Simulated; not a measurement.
# MnAgO2: the cost of one run

Program: an electronic-structure code. Level of theory: DFT PBE+U (U_eff = 3.9 eV on Mn 3d), scalar-relativistic, plane waves, PAW. These are calculated values, not measurements.

1 further run of the same task is left out (it didn't finish). Runs told in other sessions of the task aren't counted.

### Step 1. The structure to begin with

Symmetry: R-3m, No. 166, trigonal system. The conventional cell has a = 3.384 Å, b = 3.384 Å, c = 19.167 Å, α = 90.00°, β = 90.00°, γ = 120.00°. Around Ag (site symmetry -3m) lie 2 O at 2.04 Å. Mn (site symmetry -3m) has 6 O at 2.27 Å in its first shell of neighbours. O (site symmetry 3m) is surrounded by 1 Ag at 2.04 Å and 3 Mn at 2.27 Å.

Structure file:

```
CELL_PARAMETERS angstrom
1.69217 0.97698 6.38894
-1.69217 0.97698 6.38894
0.00000 -1.95395 6.38894
ATOMIC_POSITIONS crystal
Ag 0.00000 0.00000 0.00000
Mn 0.50000 0.50000 0.50000
O 0.10660 0.10660 0.10660
O 0.89340 0.89340 0.89340
```

The moments start at Mn 4.00 μB.

### Step 2. Seeding the open shells on a coarse mesh

Contents of input.yaml:

```yaml
crystal:
  lattice:
    - [1.6921742588, 0.9769772639, 6.3889351555]
    - [-1.6921742588, 0.9769772639, 6.3889351555]
    - [0.0, -1.9539545277, 6.3889351555]
  atoms:
    - { symbol: Ag, position: [0.0, 0.0, 0.0] }
    - { symbol: Mn, position: [0.5, 0.5, 0.5], spin: 4.0 }
    - { symbol: O, position: [0.1066, 0.1066, 0.1066] }
    - { symbol: O, position: [0.8934, 0.8934, 0.8934] }
basis:
  ecutwfc: 420
  ecutrho_ratio: 4
kpoints:
  mp_grid: { grid: [5, 5, 5] }
hamiltonian:
  xc: pbe
  hubbard: { sites: [{ species: Mn, l: d, u_eff: 3.9 }] }
scf:
  occupations: { method: gaussian, width: 0.05 }
output:
  forces: true
  stress: true
  eigenvalues: true
  populations: true
  hubbard: { sites: [{ species: Mn, l: d }] }
magnetization:
  spin_polarized: true
```

On the command line:

```
$ dft run input.yaml --threads 2 --pin off --max-ram 2662MiB --backend cpu --events-out ev --progress --plain --runs-dir out
```

Q: Estimate wall time and peak memory on 2 threads of Arm Neoverse V2, shared host.

About 4.4 s, with a peak of 0.41 GiB.
